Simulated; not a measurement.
# TiAs: other elements on the same sites

What happens to the structure of TiAs under Ti → Sn; As → Sb? Each swap replaces an element on all its sites; cell and atoms are relaxed again.

Program: an electronic-structure code. Level of theory: DFT PBE, scalar-relativistic, plane waves, PAW. These are calculated values, not measurements.

4 further runs of the same task are left out: 1 that didn't finish, 3 set aside as unsound or not needed.

## Step 1: The starting structure

Symmetry: P6_3/mmc, No. 194, hexagonal system. The conventional cell has a = 3.667 Å, b = 3.667 Å, c = 6.108 Å, α = 90.00°, β = 90.00°, γ = 120.00°. Ti (site symmetry -3m) has 6 As at 2.61 Å as nearest neighbours. Around As (site symmetry -6m2) lie 6 Ti at 2.61 Å.

Structure file:

```
Ti As
1.0
     3.66656    0.00000    0.00000
    -1.83328    3.17533    0.00000
     0.00000    0.00000    6.10833
Ti As
2 2
Direct
  0.00000 0.00000 0.50000
  0.00000 0.00000 0.00000
  0.66667 0.33333 0.75000
  0.33333 0.66667 0.25000
```

It goes back to an entry of the Materials Project.

It is the result of an earlier relaxation at this level (volume 17.78 Å³/atom; gap on the mesh: none (metal)).

## Step 2: Ti → Sn: SnAs

SnAs was computed beforehand with the same settings: E(σ→0) = -21760.7899 eV for 4 atoms, gap none (metal).

## Step 3: As → Sb: the starting cell

The start of TiSb: fractional positions of relaxed TiAs, cell scaled by 1.048, a guess from tabulated radii.

## Step 4: A first look at the start (TiSb)

File input.yaml:

```yaml
crystal:
  lattice:
    - [3.84381351, 0.0, 0.0]
    - [-1.921906755, 3.3288401471, 0.0]
    - [0.0, 0.0, 6.4036235137]
  atoms:
    - { symbol: Ti, position: [0.0, 0.0, 0.5] }
    - { symbol: Ti, position: [0.0, 0.0, 0.0] }
    - { symbol: Sb, position: [0.6666666667, 0.3333333333, 0.75] }
    - { symbol: Sb, position: [0.3333333333, 0.6666666667, 0.25] }
basis:
  ecutwfc: 420
kpoints:
  mp_grid: { grid: [6, 6, 4] }
hamiltonian:
  xc: pbe
scf:
  occupations: { method: gaussian, width: 0.1 }
output:
  forces: true
  stress: true
  eigenvalues: true
```

On the command line:

```sh
$ dft run input.yaml --threads 1 --pin off --max-ram 2560MiB --backend cpu --events-out ev --progress --plain --runs-dir out
```

What it wrote, cut to the lines that bear on the results:

```text
[...]
SCF converged after 6 iterations
Free energy (F): -17970.014351 eV
[...]
E sigma→0 (E₀):  -17970.006104 eV
Entropy (-TS):   -0.016494 eV (-4.124 meV/atom)
Fermi energy:    13.450788 eV
[...]
--- Forces (eV/Å), atoms counted from 1 ---
  atom   1  Ti     0.00000000     0.00000000    -0.00000000
  atom   2  Ti     0.00000000     0.00000000     0.00000000
  atom   3  Sb    -0.00000000     0.00000000     0.00000000
  atom   4  Sb    -0.00000000    -0.00000000     0.00000000
[...]
--- Stress (GPa, compression-positive) ---
        8.455357       0.000000       0.000000
        0.000000       8.455357       0.000000
        0.000000       0.000000       6.438219
  P = ⅓ Tr σ = 7.7830 GPa (77.830 kbar)
--- Band table (eV; the first three rows and the last of 21) ---
[...]
```

Wall time 1.7 s (1 thread of Intel Xeon 6975P-C (Granite Rapids), shared host); peak memory 0.43 GiB.

The probe gives pressure 7.8 GPa, largest force 0.00 eV/Å, gap on this mesh none (metal). By this gap the next run takes a mesh of 12×12×8.

## Step 5: Full relaxation (TiSb)

Changes to input.yaml since step 4:

```diff
@@ -13,3 +13,3 @@
 kpoints:
-  mp_grid: { grid: [6, 6, 4] }
+  mp_grid: { grid: [12, 12, 8] }
 hamiltonian:
@@ -22 +22,6 @@
   eigenvalues: true
+relax:
+  adjacent_minimum: "off"
+  f_tol: 0.01
+  max_steps: 60
+  cell: { stress_tol: 0.1 }
```

On the command line:

```sh
$ dft run input.yaml --threads 1 --pin off --max-ram 2560MiB --backend cpu --events-out ev --progress --plain --runs-dir out
```

What it wrote:

```text
Warning: RAYON_NUM_THREADS=1 ignored (pool sized by the plan → 1); use --threads N
Engine: dft, x86_64-unknown-linux-gnu
Pseudopotentials: kind: paw
Pseudopotential: Ti, paw, valence charge 12, recommended cutoff 420 eV (normal), Ti.paw
Pseudopotential: Sb, paw, valence charge 15, recommended cutoff 420 eV (normal), Sb.paw
Functional definition: PBE
  parameter kappa = 0.804
  parameter beta = 0.06672455060314922
  exchange = pbe_x(kappa = kappa, mu = beta*pi^2/3)
  correlation = pbe_c(beta = beta)
Crystal: 4 atoms, lattice volume = 81.937 Å³
Basis set: ecut = 420 eV, 1617 PW (Γ), exchange–correlation on 54×54×90 points (8 copies of the dense FFT grid, shifted against one another)
Bands: 33, of which v1, the nominal top of the filled ones, is band 27 counted from 1 (26 counted from 0)
Symmetry: 24 space group operations
Space group: P63/mmc (ITA 194), of the structure as read, at distance tolerance 4.3e-5 Å
k-points: 95 of 1152
Non-local potential: Ti, projectors of the file, l = 0: 3, l = 1: 2, l = 2: 3, l = 3: 1
Non-local potential: Sb, projectors of the file, l = 0: 2, l = 1: 2, l = 2: 2, l = 3: 2
PAW form: soft (Blöchl's): semilocal exchange-correlation on the pseudo side does not see the compensation charge
PAW one-centre angular grid: Ti, 590 points (default); XC on 64 Gauss nodes
PAW one-centre angular grid: Sb, 590 points (default); XC on 64 Gauss nodes
Initial density: superposition of atomic densities (neutral atoms: chi_scale 0, normalization atom), corrected by the library's trained network
Initial wavefunctions: pseudopotential atomic-orbital guess
Functional: x = pbe(κ = 0.804, μ = 0.2195149727645171), c = pbe(β = 0.06672455060314922)
SCF iter   1: F=—  HF=-17970.005982 eV  |F-HF|=—  |Δ(HF+E_count)|=         —  Δρ=2.43e-3  dr2=2.14e-3  ethr=1.77e-3  ⟨swp⟩=6.0  Hψ=13710  notcnv=0
preconditioner: auto → Kerker (q_TF=auto, 2.545 Å⁻¹)  [metal: Δε(μ)=0.007 eV  Ē_g=5.344 eV  σ=0.100 eV  W_gap=0.04  n_scr=22 (ndim 8)  ℏωp=17.4 eV  f_vac=0.000  D(μ)=3.90/eV (n_scr^D=34)]
SCF iter   2: F=—  HF=-17970.005997 eV  |F-HF|=—  |Δ(HF+E_count)|=   1.55e-5  Δρ=1.45e-3  dr2=8.52e-4  ethr=3.96e-6  ⟨swp⟩=2.0  Hψ=4690  notcnv=0
SCF iter   3: F=—  HF=-17970.006266 eV  |F-HF|=—  |Δ(HF+E_count)|=   2.69e-4  Δρ=1.94e-4  dr2=3.88e-5  ethr=1.58e-6  ⟨swp⟩=2.0  Hψ=3910  notcnv=0
SCF iter   4: F=—  HF=-17970.006271 eV  |F-HF|=—  |Δ(HF+E_count)|=   4.51e-6  Δρ=7.23e-5  dr2=5.06e-6  ethr=7.19e-8  ⟨swp⟩=2.7  Hψ=4889  notcnv=0
SCF iter   5: F=—  HF=-17970.006271 eV  |F-HF|=—  |Δ(HF+E_count)|=   6.29e-7  Δρ=2.04e-5  dr2=2.90e-7  ethr=9.37e-9  ⟨swp⟩=2.0  Hψ=3901  notcnv=0
SCF iter   6: F=-17970.006272 eV  HF=-17970.006272 eV  |F-HF|=7.04e-9  |Δ(HF+E_count)|=   7.77e-8  Δρ=5.19e-6  dr2=2.49e-8  ethr=1.85e-10  ⟨swp⟩=8.1  Hψ=11835  notcnv=0
SCF 1 converged in 6 iterations: F = -17970.006272 eV  dr2 = 2.49e-8
relax step   1: F+E_penalty+E_count = -17970.00627157 eV  Δ(F+E_penalty+E_count) = +0.000e0 eV  max|allowed force component| = 7.748e-17 eV/Å  Δτ_max = 0.0000 Å  P = +7.840 GPa  Ω = 81.937 Å³  (6 SCF iters, dr2 threshold 1.00e-7 eV, accepted)
Crystal: 4 atoms, lattice volume = 92.684 Å³
Basis set: ecut = 420 eV, 1809 PW (Γ), exchange–correlation on 54×54×90 points (8 copies of the dense FFT grid, shifted against one another)
Initial density: handed on by an earlier stage of this run
Initial wavefunctions: those handed on with the density
iter 1 solved again at ethr=3.08e-4 eV; its pass at ethr=3.10e-3 eV (dr2=1.66e-1 eV) is discarded
SCF iter   1: F=—  HF=-17970.141195 eV  |F-HF|=—  |Δ(HF+E_count)|=         —  Δρ=9.14e-3  dr2=1.67e-1  ethr=3.08e-4  ⟨swp⟩=1.0  Hψ=17662  notcnv=0
preconditioner: auto → Kerker (q_TF=auto, 2.493 Å⁻¹)  [metal: Δε(μ)=0.006 eV  Ē_g=5.017 eV  σ=0.100 eV  W_gap=0.03  n_scr=22 (ndim 8)  ℏωp=16.4 eV  f_vac=0.000  D(μ)=4.51/eV (n_scr^D=36)]
SCF iter   2: F=—  HF=-17970.117357 eV  |F-HF|=—  |Δ(HF+E_count)|=   2.38e-2  Δρ=3.99e-3  dr2=3.52e-2  ethr=3.08e-4  ⟨swp⟩=2.0  Hψ=4170  notcnv=0  defer=1
SCF iter   3: F=—  HF=-17970.110167 eV  |F-HF|=—  |Δ(HF+E_count)|=   7.19e-3  Δρ=1.31e-3  dr2=3.36e-3  ethr=6.52e-5  ⟨swp⟩=2.0  Hψ=3682  notcnv=0  defer=1
SCF iter   4: F=—  HF=-17970.109789 eV  |F-HF|=—  |Δ(HF+E_count)|=   3.77e-4  Δρ=4.16e-4  dr2=2.48e-4  ethr=6.22e-6  ⟨swp⟩=2.0  Hψ=3993  notcnv=0  defer=1
SCF iter   5: F=—  HF=-17970.109836 eV  |F-HF|=—  |Δ(HF+E_count)|=   4.62e-5  Δρ=1.45e-4  dr2=3.28e-5  ethr=4.59e-7  ⟨swp⟩=2.0  Hψ=3842  notcnv=0  defer=1
SCF iter   6: F=—  HF=-17970.109839 eV  |F-HF|=—  |Δ(HF+E_count)|=   3.04e-6  Δρ=3.55e-5  dr2=1.14e-6  ethr=6.08e-8  ⟨swp⟩=2.0  Hψ=4039  notcnv=0  defer=1
SCF iter   7: F=-17970.109838 eV  HF=-17970.109839 eV  |F-HF|=9.66e-8  |Δ(HF+E_count)|=   7.88e-8  Δρ=1.13e-5  dr2=1.73e-7  ethr=7.41e-10  ⟨swp⟩=7.0  Hψ=12971  notcnv=0
SCF 2 converged in 7 iterations: F = -17970.109838 eV  dr2 = 1.73e-7
relax step   2: F+E_penalty+E_count = -17970.10983845 eV  Δ(F+E_penalty+E_count) = -1.036e-1 eV  max|allowed force component| = 7.170e-17 eV/Å  Δτ_max = 0.0000 Å  P = -3.966 GPa  Ω = 92.684 Å³  energy of the carried Pulay correction = -2.211e-3 eV  (7 SCF iters, dr2 threshold 4.00e-7 eV, accepted)
Crystal: 4 atoms, lattice volume = 89.203 Å³
Basis set: ecut = 420 eV, 1773 PW (Γ), exchange–correlation on 54×54×90 points (8 copies of the dense FFT grid, shifted against one another)
iter 1 solved again at ethr=5.69e-5 eV; its pass at ethr=3.10e-3 eV (dr2=3.07e-2 eV) is discarded
SCF iter   1: F=—  HF=-17970.197932 eV  |F-HF|=—  |Δ(HF+E_count)|=         —  Δρ=4.61e-3  dr2=3.13e-2  ethr=5.69e-5  ⟨swp⟩=1.8  Hψ=16339  notcnv=0
preconditioner: auto → Kerker (q_TF=auto, 2.509 Å⁻¹)  [metal: Δε(μ)=0.002 eV  Ē_g=5.014 eV  σ=0.100 eV  W_gap=0.01  n_scr=22 (ndim 8)  ℏωp=16.7 eV  f_vac=0.000  D(μ)=3.66/eV (n_scr^D=34)]
SCF iter   2: F=—  HF=-17970.192378 eV  |F-HF|=—  |Δ(HF+E_count)|=   5.55e-3  Δρ=2.64e-3  dr2=1.14e-2  ethr=5.69e-5  ⟨swp⟩=1.3  Hψ=3190  notcnv=0
SCF iter   3: F=—  HF=-17970.189040 eV  |F-HF|=—  |Δ(HF+E_count)|=   3.34e-3  Δρ=5.20e-4  dr2=4.90e-4  ethr=2.11e-5  ⟨swp⟩=2.0  Hψ=3973  notcnv=0
SCF iter   4: F=—  HF=-17970.188930 eV  |F-HF|=—  |Δ(HF+E_count)|=   1.11e-4  Δρ=1.91e-4  dr2=4.21e-5  ethr=9.07e-7  ⟨swp⟩=2.0  Hψ=3974  notcnv=0
SCF iter   5: F=—  HF=-17970.188933 eV  |F-HF|=—  |Δ(HF+E_count)|=   3.54e-6  Δρ=7.10e-5  dr2=6.34e-6  ethr=7.80e-8  ⟨swp⟩=2.0  Hψ=3830  notcnv=0
SCF iter   6: F=-17970.188934 eV  HF=-17970.188934 eV  |F-HF|=5.72e-8  |Δ(HF+E_count)|=   3.03e-7  Δρ=1.79e-5  dr2=3.74e-7  ethr=7.41e-10  ⟨swp⟩=5.1  Hψ=15114  notcnv=0
SCF 3 converged in 6 iterations: F = -17970.188934 eV  dr2 = 3.74e-7
relax step   3: F+E_penalty+E_count = -17970.18893378 eV  Δ(F+E_penalty+E_count) = -7.910e-2 eV  max|allowed force component| = 2.313e-17 eV/Å  Δτ_max = 0.0000 Å  P = -0.555 GPa  Ω = 89.203 Å³  energy of the carried Pulay correction = -1.535e-3 eV  (6 SCF iters, dr2 threshold 4.00e-7 eV, accepted)
Crystal: 4 atoms, lattice volume = 88.630 Å³
Basis set: ecut = 420 eV, 1725 PW (Γ), exchange–correlation on 54×54×90 points (8 copies of the dense FFT grid, shifted against one another)
iter 1 solved again at ethr=7.55e-6 eV; its pass at ethr=3.10e-3 eV (dr2=4.08e-3 eV) is discarded
SCF iter   1: F=—  HF=-17970.193388 eV  |F-HF|=—  |Δ(HF+E_count)|=         —  Δρ=1.86e-3  dr2=4.05e-3  ethr=7.55e-6  ⟨swp⟩=2.0  Hψ=17885  notcnv=0
preconditioner: auto → Kerker (q_TF=auto, 2.512 Å⁻¹)  [metal: Δε(μ)=0.009 eV  Ē_g=5.055 eV  σ=0.100 eV  W_gap=0.05  n_scr=22 (ndim 8)  ℏωp=16.7 eV  f_vac=0.000  D(μ)=3.48/eV (n_scr^D=22)]
SCF iter   2: F=—  HF=-17970.192614 eV  |F-HF|=—  |Δ(HF+E_count)|=   7.73e-4  Δρ=1.08e-3  dr2=1.59e-3  ethr=7.50e-6  ⟨swp⟩=1.0  Hψ=3138  notcnv=0
SCF iter   3: F=—  HF=-17970.192108 eV  |F-HF|=—  |Δ(HF+E_count)|=   5.07e-4  Δρ=1.74e-4  dr2=5.29e-5  ethr=2.95e-6  ⟨swp⟩=2.0  Hψ=3989  notcnv=0
SCF iter   4: F=—  HF=-17970.192099 eV  |F-HF|=—  |Δ(HF+E_count)|=   9.14e-6  Δρ=6.21e-5  dr2=3.47e-6  ethr=9.80e-8  ⟨swp⟩=2.0  Hψ=4000  notcnv=0
SCF iter   5: F=—  HF=-17970.192099 eV  |F-HF|=—  |Δ(HF+E_count)|=   5.10e-7  Δρ=2.21e-5  dr2=5.68e-7  ethr=6.43e-9  ⟨swp⟩=2.0  Hψ=5129  notcnv=0
SCF iter   6: F=-17970.192099 eV  HF=-17970.192099 eV  |F-HF|=1.25e-8  |Δ(HF+E_count)|=   2.95e-8  Δρ=6.25e-6  dr2=3.93e-8  ethr=7.41e-10  ⟨swp⟩=6.1  Hψ=13827  notcnv=0
SCF 4 converged in 6 iterations: F = -17970.192099 eV  dr2 = 3.93e-8
relax step   4: F+E_penalty+E_count = -17970.19209906 eV  Δ(F+E_penalty+E_count) = -3.165e-3 eV  max|allowed force component| = 3.123e-17 eV/Å  Δτ_max = 0.0000 Å  P = +0.190 GPa  Ω = 88.630 Å³  energy of the carried Pulay correction = -1.424e-3 eV  (6 SCF iters, dr2 threshold 4.00e-7 eV, accepted)
Crystal: 4 atoms, lattice volume = 88.777 Å³
iter 1 solved again at ethr=3.37e-7 eV; its pass at ethr=3.10e-3 eV (dr2=1.82e-4 eV) is discarded
SCF iter   1: F=—  HF=-17970.192450 eV  |F-HF|=—  |Δ(HF+E_count)|=         —  Δρ=4.04e-4  dr2=2.04e-4  ethr=3.37e-7  ⟨swp⟩=2.8  Hψ=15885  notcnv=0
preconditioner: auto → Kerker (q_TF=auto, 2.511 Å⁻¹)  [metal: Δε(μ)=0.007 eV  Ē_g=5.055 eV  σ=0.100 eV  W_gap=0.04  n_scr=22 (ndim 8)  ℏωp=16.7 eV  f_vac=0.000  D(μ)=3.59/eV (n_scr^D=34)]
SCF iter   2: F=—  HF=-17970.192418 eV  |F-HF|=—  |Δ(HF+E_count)|=   3.20e-5  Δρ=2.33e-4  dr2=7.80e-5  ethr=3.37e-7  ⟨swp⟩=1.1  Hψ=3157  notcnv=0
SCF iter   3: F=—  HF=-17970.192393 eV  |F-HF|=—  |Δ(HF+E_count)|=   2.55e-5  Δρ=4.14e-5  dr2=3.29e-6  ethr=1.44e-7  ⟨swp⟩=2.0  Hψ=3976  notcnv=0
iter 4 did not close the SCF: its close was put off for the readings that it lacked (scf_convergence_deferred on its scf_iter line)
SCF iter   4: F=-17970.192392 eV  HF=-17970.192392 eV  |F-HF|=2.00e-8  |Δ(HF+E_count)|=   1.04e-6  Δρ=1.53e-5  dr2=1.95e-7  ethr=6.10e-9  ⟨swp⟩=2.0  Hψ=3994  notcnv=0
iter 5 did not close the SCF: its close was put off for the readings that it lacked (scf_convergence_deferred on its scf_iter line)
SCF iter   5: F=-17970.192392 eV  HF=-17970.192392 eV  |F-HF|=1.83e-8  |Δ(HF+E_count)|=   2.35e-8  Δρ=6.02e-6  dr2=3.81e-8  ethr=3.61e-10  ⟨swp⟩=2.0  Hψ=5150  notcnv=0
SCF iter   6: F=-17970.192392 eV  HF=-17970.192392 eV  |F-HF|=6.33e-10  |Δ(HF+E_count)|=   1.64e-9  Δρ=1.40e-6  dr2=2.13e-9  ethr=7.05e-11  ⟨swp⟩=2.0  Hψ=9807  notcnv=0
SCF 5 converged in 6 iterations: F = -17970.192392 eV  dr2 = 2.13e-9
relax step   5: F+E_penalty+E_count = -17970.19239184 eV  Δ(F+E_penalty+E_count) = -2.928e-4 eV  max|allowed force component| = 6.823e-17 eV/Å  Δτ_max = 0.0000 Å  P = +0.002 GPa  Ω = 88.777 Å³  energy of the carried Pulay correction = -1.453e-3 eV  (6 SCF iters, dr2 threshold 3.35e-7 eV, accepted)
Basis set: ecut = 420 eV, 1725 PW (Γ), exchange–correlation on 60×60×90 points (8 copies of the dense FFT grid, shifted against one another)
Initial wavefunctions: pseudopotential atomic-orbital guess (no wavefunctions were taken with the density)
iter 1 solved again at ethr=1.38e-8 eV; its pass at ethr=3.10e-3 eV (dr2=7.44e-6 eV) is discarded
SCF iter   1: F=—  HF=-17970.193678 eV  |F-HF|=—  |Δ(HF+E_count)|=         —  Δρ=2.65e-4  dr2=1.71e-6  ethr=1.38e-8  ⟨swp⟩=4.0  Hψ=22541  notcnv=0
preconditioner: auto → Kerker (q_TF=auto, 2.511 Å⁻¹)  [metal: Δε(μ)=0.008 eV  Ē_g=5.054 eV  σ=0.100 eV  W_gap=0.04  n_scr=22 (ndim 8)  ℏωp=16.7 eV  f_vac=0.000  D(μ)=3.58/eV (n_scr^D=34)]
SCF iter   2: F=—  HF=-17970.193922 eV  |F-HF|=—  |Δ(HF+E_count)|=   2.44e-4  Δρ=1.36e-4  dr2=6.29e-7  ethr=3.16e-9  ⟨swp⟩=2.0  Hψ=3865  notcnv=0
SCF iter   3: F=—  HF=-17970.194004 eV  |F-HF|=—  |Δ(HF+E_count)|=   8.29e-5  Δρ=9.23e-6  dr2=1.28e-8  ethr=1.17e-9  ⟨swp⟩=2.0  Hψ=3997  notcnv=0
SCF iter   4: F=—  HF=-17970.194005 eV  |F-HF|=—  |Δ(HF+E_count)|=   2.86e-7  Δρ=1.22e-6  dr2=1.09e-9  ethr=2.36e-11  ⟨swp⟩=2.0  Hψ=5746  notcnv=0
SCF iter   5: F=—  HF=-17970.194005 eV  |F-HF|=—  |Δ(HF+E_count)|=  8.22e-10  Δρ=3.94e-7  dr2=1.73e-10  ethr=2.03e-12  ⟨swp⟩=2.0  Hψ=4004  notcnv=0
SCF iter   6: F=-17970.194005 eV  HF=-17970.194005 eV  |F-HF|=0.00e0  |Δ(HF+E_count)|=  1.75e-10  Δρ=1.41e-7  dr2=2.66e-11  ethr=1.00e-12  ⟨swp⟩=4.1  Hψ=9646  notcnv=0
SCF 6 converged in 6 iterations: F = -17970.194005 eV  dr2 = 2.66e-11
relax step   6: F+E_penalty+E_count = -17970.19400475 eV  Δ(F+E_penalty+E_count) = -1.613e-3 eV  max|allowed force component| = 7.633e-17 eV/Å  Δτ_max = 0.0000 Å  P = +0.023 GPa  Ω = 88.777 Å³  stress off target by 3.00e-2 GPa  SCF on the basis re-selected at this cell (its energy is not comparable with the rows above)  (6 SCF iters)
basis re-selected at this cell: Δ(F+E_penalty+E_count) = -1.613e-3 eV, ΔP = +0.021 GPa vs the last step (what re-selecting the basis moved, of the pressure what is left beyond the Pulay correction that the steps carried, after the strain that the cell walked since its last selection, with what the two solves' SCF thresholds leave and, on support functions, any second-order correction that the steps lacked; it is no measure of the basis error at this ecutwfc). The dense FFT grid was sized anew with the basis: this SCF ran on 30×30×45 points, the steps before it on 27×27×45, so part of this shift can come from that change (see relax.cell in the input reference). This SCF's stress stands 3.00e-2 GPa from its target on what of the cell is left free (relax.cell.stress_tol is 1.00e-1 GPa) and its largest allowed force component is 7.63e-17 eV/Å (relax.f_tol is 1.00e-2 eV/Å): within both
SCF converged after 6 iterations
Free energy (F): -17970.194005 eV
Harris-Foulkes:  -17970.194005 eV  (|F-HF|=0.00e0)
Internal energy: -17970.176107 eV  (E = F + TS)
E sigma→0 (E₀):  -17970.185056 eV
Entropy (-TS):   -0.017898 eV (-4.474 meV/atom)
Fermi energy:    12.224977 eV
--- Per-component energies (eV) ---
  E_band       = -618.392526
  E_kinetic    = 960.624103
  E_local      = -4736.092599  (includes V_loc(G=0)·N_el)
  E_nonlocal   = 745.708834
  E_hartree    = 2093.998944
  E_xc         = -472.683402
  E_vxc        = -437.865930  (∫ρ·V_xc dr)
  E_paw        = -11250.656199  (= ΣΔE_a)
  E_vpaw       = -1338.765418  (= ΣTr[D̂ρ^β])
  E_aug_tail   = 0.000249  (compensation charges beyond the density's cutoff)
  E_ewald      = -5311.076038
  E_smearing   = -0.017898  (= −TS)
  E_closure    = -0.000000  (closes the sum)
  Σ components = -17970.194005   (vs F -17970.194005, Δ=0.00e0)
--- Forces (eV/Å), atoms counted from 1 ---
  atom   1  Ti    -0.00000000     0.00000000     0.00000000
  atom   2  Ti    -0.00000000     0.00000000    -0.00000000
  atom   3  Sb     0.00000000     0.00000000     0.00000000
  atom   4  Sb    -0.00000000    -0.00000000    -0.00000000
  max |Σ_I F_I| component: 2.78e-17 eV/Å
--- Stress (GPa, compression-positive) ---
        0.030040       0.000000      -0.000000
        0.000000       0.030040       0.000000
       -0.000000       0.000000       0.009115
  P = ⅓ Tr σ = 0.0231 GPa (0.231 kbar)
--- Band table (eV; the first three rows and the last of 95) ---
  k-point 0: bands = ["-45.1555", "-45.1378", "-21.5110", "-21.5110", "-21.4905", "-21.4905", "-21.3646", "-21.1716", "-16.4421", "-16.4421", "-16.4179", "-16.4179", "-16.4130", "-16.4078", "-16.4037", "-16.4037", "-16.3932", "-16.3932", "0.9239", "3.2664", "6.8675", "9.6790", "9.6790", "11.1300", "11.9627", "11.9627", "12.2035", "12.2035", "13.2373", "13.2373", "13.4951", "13.4951", "13.9417"]
  k-point 1: bands = ["-45.1548", "-45.1385", "-21.5102", "-21.5102", "-21.4913", "-21.4913", "-21.3574", "-21.1791", "-16.4412", "-16.4412", "-16.4188", "-16.4188", "-16.4128", "-16.4080", "-16.4033", "-16.4033", "-16.3936", "-16.3936", "0.9803", "3.0947", "7.1245", "9.7320", "9.7320", "11.1115", "11.9337", "11.9337", "11.9998", "11.9998", "13.1353", "13.1353", "13.6738", "13.8463", "13.8463"]
  k-point 2: bands = ["-45.1529", "-45.1404", "-21.5080", "-21.5080", "-21.4936", "-21.4936", "-21.3367", "-21.2002", "-16.4386", "-16.4386", "-16.4215", "-16.4215", "-16.4122", "-16.4085", "-16.4021", "-16.4021", "-16.3947", "-16.3947", "1.1479", "2.6924", "7.7778", "9.8899", "9.8899", "10.9528", "11.4357", "11.4357", "12.1083", "12.1083", "12.9595", "12.9595", "13.1963", "14.2319", "14.4700"]
  k-point 94: bands = ["-45.1456", "-45.1456", "-21.5145", "-21.5145", "-21.5088", "-21.5088", "-21.2689", "-21.2689", "-16.4318", "-16.4318", "-16.4301", "-16.4301", "-16.4034", "-16.4034", "-16.3957", "-16.3957", "-16.3919", "-16.3919", "3.1529", "3.1529", "7.9689", "7.9689", "8.6170", "8.6170", "10.2984", "10.2984", "12.4784", "12.4784", "12.7976", "12.7976", "13.5976", "13.5976", "13.6244"]
--- Relaxed structure (5 steps of the walk, 5 accepted, 1 SCFs on fresh bases) ---
  F+E_penalty+E_count = -17970.19400475 eV   max|allowed force component| = 7.633e-17 eV/Å   (the final SCF, on the basis selected at the relaxed cell)
  cell:  # Å, volume = 88.7773 Å³
    - [4.0539635997097685, 6.925268573531504e-34, 0.0]
    - [-2.0269817998548842, 3.510835463366069, 0.0]
    - [0.0, 0.0, 6.237516166653193]
  atoms:
    - { symbol: Ti, position: [-2.4327180662516076e-34, 2.436275178997427e-34, 0.5000000000000001] }
    - { symbol: Ti, position: [-5.220795332490417e-34, -2.9937407425280705e-34, -1.416060787368777e-34] }
    - { symbol: Sb, position: [0.6666666666666667, 0.3333333333333333, 0.7500000000000001] }
    - { symbol: Sb, position: [0.3333333333333333, 0.6666666666666667, 0.25000000000000006] }
```

It took 50 s on 1 thread of Intel Xeon 6975P-C (Granite Rapids), shared host; peak memory 0.57 GiB.

Relaxation path:

| step | E - E(step 1) (eV/cell) | largest force component (eV/Å) | pressure (GPa) | volume (Å³) |
| --- | --- | --- | --- | --- |
| 1 | 0.0000 | 0.0000 | 7.84 | 81.94 |
| 2 | -0.1036 | 0.0000 | -3.97 | 92.68 |
| 3 | -0.1827 | 0.0000 | -0.55 | 89.20 |
| 4 | -0.1858 | 0.0000 | 0.19 | 88.63 |
| 5 | -0.1861 | 0.0000 | 0.00 | 88.78 |
| 6 | -0.1877 | 0.0000 | 0.02 | 88.78 |

Step 1 is the start. Step 6 repeats the geometry before it on a plane-wave basis chosen anew for that cell, so its energy need not be comparable with the rows above.

|  | before | after | change |
| --- | --- | --- | --- |
| a (Å) | 3.844 | 4.054 | +5.5 % |
| b (Å) | 3.844 | 4.054 | +5.5 % |
| c (Å) | 6.404 | 6.238 | -2.6 % |
| volume (Å³/atom) | 20.48 | 22.19 | +8.3 % |
| shortest distance (Å) | 2.736 | 2.812 | +2.8 % |
| space group (0.01 Å) | P6_3/mmc | P6_3/mmc | same |

Forces and stress were held to the start's 24 operations: a distortion of lower symmetry was not tested.

(Part 1 of 2 ends here.)
